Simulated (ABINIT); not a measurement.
Crystal: RaF2.

```
Ra F
1.0
     0.00000    3.18400    3.18400
     3.18400    0.00000    3.18400
     3.18400    3.18400    0.00000
Ra F
1 2
Direct
  0.00000 0.00000 0.00000
  0.75000 0.75000 0.75000
  0.25000 0.25000 0.25000
```

```yaml
Program: ABINIT 10.8.3 (patched build)
Task: single point
Functional: PBE
Potentials_or_basis: PseudoDojo NC SR PBE v0.4.1 standard with unnamed-code NC actinides
Cutoff: 1143 eV
k_mesh: 7 × 7 × 7
Occupations: fermi-dirac, width 0.05 eV
Spin: no spin polarisation
```

On this cell: pressure 1.7 GPa; largest force zero by symmetry; band gap on the k mesh 6.11 eV, indirect (least direct gap 6.25 eV).

The same run follows on a disturbed copy (atoms moved at random, drawn with an rms of 0.05 Å):

```
CELL_PARAMETERS angstrom
0.00000 3.18400 3.18400
3.18400 0.00000 3.18400
3.18400 3.18400 0.00000
ATOMIC_POSITIONS crystal
Ra 0.00467 0.99784 0.99330
F 0.75333 0.74840 0.75717
F 0.25384 0.24842 0.24694
```

Q: What does the disturbed cell give?

A: The energy moves by +1.4 meV/atom; pressure 1.8 GPa; largest force 0.146 eV/Å; band gap on the k mesh 6.10 eV, indirect (least direct gap 6.22 eV).

Forces on the atoms (eV/Å):
```
Ra   0.099  0.081  0.005
F   -0.109 -0.097 -0.005
F    0.010  0.016  0.001
```

Stress tensor (GPa, compression positive):
```
1.76 0.02 0.21
0.02 1.76 0.22
0.21 0.22 1.76
```

Caveats: spin-orbit coupling is left out, which moves the levels of the heavy elements; an odd mesh through Γ misses points on the zone boundary, where band edges often lie.

Timing: of two timed runs behind this (PBE single point; inputs of 3 atoms), the shorter took 2.1 min of wall time and the longer 19 min, on one thread of Arm Neoverse V1. Launch command: `abinit run.abi > log 2>&1`. The hosts were shared, so the times are rough.
